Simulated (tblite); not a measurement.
# C2H4NO (SMILES [CH2]NC=O) at GFN2-xTB

Aim: the electronic atomisation energy of C2H4NO at GFN2-xTB, from 5 runs. 

The calculation is run with tblite 0.8.0.

13 further runs of the same task are left out: 13 set aside as unsound or not needed.

## Step 1: Starting point

C2H4NO has 8 atoms, charge 0, and is taken as a doublet. SMILES: `[CH2]NC=O`. The shape was relaxed beforehand at GFN2-xTB.

Bond lengths: C1–N2 1.363 Å, N2–C3 1.365 Å, C3–O4 1.210 Å, C1–H5 1.069 Å, C1–H6 1.071 Å, N2–H7 1.011 Å, C3–H8 1.103 Å. Angles: C1–N2–C3 124.0°, N2–C3–O4 124.8°, C1–N2–H7 117.7°, C3–N2–H7 118.3°, N2–C1–H5 119.4°, N2–C1–H6 117.5°, N2–C3–H8 111.7°, O4–C3–H8 123.5°, H5–C1–H6 123.0°.

## Step 2: The harmonic vibrations at GFN2-xTB

molecule.xyz

```xyz
8
start geometry
C     -0.322287     1.115022    -0.393607
N      0.414705     0.131677     0.195234
C      0.033541    -1.177631     0.251573
O     -0.994286    -1.617990    -0.209812
H      0.046380     2.118901    -0.394676
H     -1.255666     0.835662    -0.837505
H      1.296497     0.392555     0.614890
H      0.781117    -1.798197     0.773902
```

xtb_job.py

```python
import json
import numpy as np
from tblite.interface import Calculator
from tblite.interface import symbols_to_numbers
from ase.data import atomic_masses

symbols = list(map(str, np.loadtxt("molecule.xyz", skiprows=2, usecols=0, dtype=str, ndmin=1)))
numbers = np.array(symbols_to_numbers(symbols))
positions = np.loadtxt("molecule.xyz", skiprows=2, usecols=(1, 2, 3), ndmin=2) / 0.5291772

calculator = Calculator("GFN2-xTB", numbers, positions, charge=0, uhf=1)
calculator.set("verbosity", 0)
calculator.set("accuracy", 0.01)
calculator.add("spin-polarization", 1.0)
wfn = calculator.singlepoint()
h = 0.005  # bohr
n = positions.size
H, D = np.zeros((n, n)), np.zeros((n, 3))
for a in range(n):
    g, d = [], []
    for sign in (1, -1):
        x = positions.ravel().copy()
        x[a] += sign * h
        calculator.update(x.reshape(-1, 3))
        y = calculator.singlepoint()
        g.append(y.get('gradient').ravel())
        d.append(y.get('dipole'))
    H[a], D[a] = (g[0] - g[1]) / (2 * h), (d[0] - d[1]) / (2 * h)
mass = np.repeat(atomic_masses[numbers], 3)
H = (H + H.T) / 2 / np.sqrt(np.outer(mass, mass))
# project out translations and rotations
com = positions - atomic_masses[numbers] @ positions / atomic_masses[numbers].sum()
T = [np.tile(v, len(numbers)) for v in np.eye(3)] + [np.cross(com, v).ravel() for v in np.eye(3)]
U, sv, _ = np.linalg.svd((np.array(T) * np.sqrt(mass)).T)
Q = U[:, (sv > 1e-3 * sv.max()).sum():]
w, V = np.linalg.eigh(Q.T @ H @ Q)
freq = np.sign(w) * np.sqrt(np.abs(w)) * 5140.487
inten = (((Q @ V).T / np.sqrt(mass)) @ D) ** 2
inten = inten.sum(axis=1) * 974.88
print(f"E = {wfn.get('energy'):.8f} Eh, max gradient {np.abs(wfn.get('gradient')).max():.2e} Eh/bohr")
print("mode   frequency/cm^-1   IR/(km/mol)")
for i, (v, s) in enumerate(zip(freq, inten), 1):
    print(f"{i:4d} {v:14.2f} {s:14.3f}")
zpe = freq[freq > 0].sum() / 2 / 219474.63
print(f"imaginary modes: {(freq < -10).sum()}, zero-point energy {zpe:.6f} Eh = {zpe * 627.5095:.4f} kcal/mol")
out = {k: np.asarray(wfn.get(k)).tolist() for k in ("energy", "gradient", "charges", "dipole", "orbital-energies", "orbital-occupations")}
out.update(symbols=symbols, positions=(positions * 0.529177210903).tolist(), frequencies=freq.tolist(), intensities=inten.tolist(), zpe=zpe)
json.dump(out, open("results.json", "w"))
```

Run with:

```
$ python xtb_job.py
```

What it wrote:

```text
E = -13.23814649 Eh, max gradient 2.70e-05 Eh/bohr
mode   frequency/cm^-1   IR/(km/mol)
   1         268.41          6.132
   2         282.21          0.001
   3         369.37         33.926
   4         445.76         11.587
   5         656.19        106.773
   6         699.00         11.352
   7         867.35          6.168
   8        1009.32         45.871
   9        1091.93          5.371
  10        1231.44         24.323
  11        1328.93          9.513
  12        1373.42         30.027
  13        1424.41         13.232
  14        1722.09        490.922
  15        2800.35        127.269
  16        3152.53          0.070
  17        3214.61          8.991
  18        3415.06          6.923
imaginary modes: 0, zero-point energy 0.057757 Eh = 36.2430 kcal/mol
```

Wall time 0.67 s (1 thread of Intel Xeon at 2.70GHz, shared host).

## Step 3: The C atom: the energy at GFN2-xTB

job.py

```python
"""GFN2-xTB single point"""
import json
import numpy as np
from tblite.interface import Calculator

symbols = ["C"]
numbers = np.array([6])
positions = np.array([  # bohr
    [0.000000, 0.000000, 0.000000],
])

calculator = Calculator("GFN2-xTB", numbers, positions, charge=0, uhf=2)
calculator.set("accuracy", 0.1)
calculator.add("spin-polarization", 1.0)
res = calculator.singlepoint()

print(f"E(total): {res.get('energy') * 2625.4996:.8f} kJ/mol")
eps = np.atleast_2d(res.get("orbital-energies")) * 27.211386
occ = np.atleast_2d(res.get("orbital-occupations"))
filled = occ.sum(axis=0) if eps.shape[0] == 1 else occ[0]
homo = np.nonzero(filled > 0.5)[0].max()
print("  MO   occupation   energy/eV")
for i in range(max(0, homo - 4), min(eps.shape[1], homo + 5)):
    print(f"{i + 1:4d} {filled[i]:10.4f} {eps[0, i]:12.4f}")
mu = res.get("dipole") * 2.541746
print(f"Dipole moment: {np.linalg.norm(mu):.4f} D, components " + " ".join(f"{c:.4f}" for c in mu))
q = res.get("charges")
print("Charges:", " ".join(f"{s}{i + 1}={c:+.4f}" for i, (s, c) in enumerate(zip(symbols, q))))
out = {k: np.asarray(res.get(k)).tolist() for k in ("energy", "gradient", "charges", "dipole", "orbital-energies", "orbital-occupations")}
out.update(symbols=symbols, positions=(positions * 0.529177210903).tolist())
json.dump(out, open("results.json", "w"))
```

Run the same way, it converges to -1.83865 Eh (log not shown).

## Step 4: The H atom: the energy at GFN2-xTB

input.xyz

```xyz
1

H      0.000000     0.000000     0.000000
```

job.py

```python
import json
import numpy as np
from tblite.interface import Calculator
from tblite.interface import symbols_to_numbers

symbols = list(map(str, np.loadtxt("input.xyz", skiprows=2, usecols=0, dtype=str, ndmin=1)))
numbers = np.array(symbols_to_numbers(symbols))
positions = np.loadtxt("input.xyz", skiprows=2, usecols=(1, 2, 3), ndmin=2) / 0.529177210903

calculator = Calculator("GFN2-xTB", numbers, positions, charge=0, uhf=1)
calculator.set("verbosity", 0)
calculator.set("accuracy", 0.1)
calculator.add("spin-polarization", 1.0)
res = calculator.singlepoint()

print(f"E(total): {res.get('energy'):.8f} Eh")
eps = np.atleast_2d(res.get("orbital-energies")) * 27.211386
occ = np.atleast_2d(res.get("orbital-occupations"))
filled = occ.sum(axis=0) if eps.shape[0] == 1 else occ[0]
homo = np.nonzero(filled > 0.5)[0].max()
print(f"HOMO {eps[0, homo]:.4f} eV")
if homo + 1 < eps.shape[1]:
    print(f"LUMO {eps[0, homo + 1]:.4f} eV, gap {eps[0, homo + 1] - eps[0, homo]:.4f} eV")
mu = res.get("dipole") * 2.541746
print(f"dipole: {np.linalg.norm(mu):.4f} D, components " + " ".join(f"{c:.4f}" for c in mu))
q = res.get("charges")
print("Charges:", " ".join(f"{s}{i + 1}={c:+.4f}" for i, (s, c) in enumerate(zip(symbols, q))))
out = {k: np.asarray(res.get(k)).tolist() for k in ("energy", "gradient", "charges", "dipole", "orbital-energies", "orbital-occupations")}
out.update(symbols=symbols, positions=(positions * 0.529177210903).tolist())
json.dump(out, open("results.json", "w"))
```

Run the same way, it converges to -0.42930 Eh (log not shown).

## Step 5: The N atom: a single-point energy at GFN2-xTB

job.py

```python
import json
import numpy as np
from tblite.interface import Calculator

symbols = ["N"]
numbers = np.array([7])
positions = np.array([  # bohr
    [0.000000, 0.000000, 0.000000],
])

xtb = Calculator("GFN2-xTB", numbers, positions, charge=0, uhf=3)
xtb.set("accuracy", 0.1)
xtb.add("spin-polarization", 1.0)
sp = xtb.singlepoint()

print(f"Total energy: {sp.get('energy') * 27.211386:.8f} eV")
eps = np.atleast_2d(sp.get("orbital-energies")) * 27.211386
occ = np.atleast_2d(sp.get("orbital-occupations"))
filled = occ.sum(axis=0) if eps.shape[0] == 1 else occ[0]
homo = np.nonzero(filled > 0.5)[0].max()
print("  MO   occupation   energy/eV")
for i in range(max(0, homo - 4), min(eps.shape[1], homo + 5)):
    print(f"{i + 1:4d} {filled[i]:10.4f} {eps[0, i]:12.4f}")
mu = sp.get("dipole") * 2.541746
print(f"Dipole moment: {np.linalg.norm(mu):.4f} D, components " + " ".join(f"{c:.4f}" for c in mu))
q = sp.get("charges")
print("Charges:", " ".join(f"{s}{i + 1}={c:+.4f}" for i, (s, c) in enumerate(zip(symbols, q))))
out = {k: np.asarray(sp.get(k)).tolist() for k in ("energy", "gradient", "charges", "dipole", "orbital-energies", "orbital-occupations")}
out.update(symbols=symbols, positions=(positions * 0.529177210903).tolist())
json.dump(out, open("results.json", "w"))
```

Run the same way, it converges to -2.72035 Eh (log not shown).

## Step 6: The O atom: a single-point energy at GFN2-xTB

start.xyz

```xyz
1

O      0.000000     0.000000     0.000000
```

run.py

```python
import json
import numpy as np
from ase.io import read
from tblite.ase import TBLite
from ase.units import Hartree
from ase.units import Debye

mol = read("start.xyz")
start = mol.get_positions()

mol.calc = TBLite(
    method="GFN2-xTB",
    charge=0,
    multiplicity=3,
    accuracy=0.1,
    spin_polarization=1.0,
    verbosity=0,
)
print(f"Potential energy: {mol.get_potential_energy() / Hartree:.6f} Eh")
print(f"Dipole: {np.linalg.norm(mol.get_dipole_moment()) / Debye:.4f} D")
print("Charges:", np.round(mol.get_charges(), 4))
json.dump(dict(energy=mol.get_potential_energy(), forces=mol.get_forces().tolist(), dipole=mol.get_dipole_moment().tolist(), charges=mol.get_charges().tolist(),
               symbols=mol.get_chemical_symbols(), start=start.tolist(), final=mol.positions.tolist()), open("results.json", "w"))
```

Run with:

```
$ python run.py
```

What it wrote:

```text
Potential energy: -3.823307 Eh
Dipole: 0.0000 D
Charges: [0.]
```

It took 0.8 s on 1 thread of Intel Xeon at 2.70GHz, shared host; peak memory 0.088 GiB.

## Step 7: Summary of results

At GFN2-xTB:

| quantity | value |
| --- | --- |
| molecule: total energy | -13.23815 Eh |
| molecule: dipole moment | 4.44 D |
| molecule: HOMO energy (as the program lists it) | -8.92 eV |
| molecule: LUMO energy (as the program lists it) | -5.77 eV |
| molecule: largest force on an atom | 0.002 eV/Å |
| molecule: lowest harmonic wavenumber | 268 cm⁻¹ |
| molecule: highest harmonic wavenumber | 3415 cm⁻¹ |
| molecule: zero-point energy | 151.6 kJ/mol |
| C atom: total energy | -1.83865 Eh |
| C atom: dipole moment | 0.00 D |
| C atom: HOMO energy (as the program lists it) | -14.11 eV |
| C atom: largest force on an atom | 0.000 eV/Å |
| H atom: total energy | -0.42930 Eh |
| H atom: dipole moment | 0.00 D |
| H atom: HOMO energy (as the program lists it) | -12.66 eV |
| H atom: largest force on an atom | 0.000 eV/Å |
| N atom: total energy | -2.72035 Eh |
| N atom: dipole moment | 0.00 D |
| N atom: HOMO energy (as the program lists it) | -14.75 eV |
| N atom: largest force on an atom | 0.000 eV/Å |
| O atom: total energy | -3.82331 Eh |
| O atom: dipole moment | 0.00 D |
| O atom: largest force on an atom | 0.000 eV/Å |
| electronic atomisation energy | 35.375 eV |

In words: Taking the molecule apart into free atoms costs 35.38 eV (816 kcal/mol), before zero-point energy and without spin-orbit coupling. Tight-binding and semi-empirical models aren't fitted to free atoms, so this value can be far from the true one. All 18 modes (molecule) are real, so the shape is a minimum at this level. Mulliken charges (molecule) run from -0.39 on O4 to +0.23 on C3.
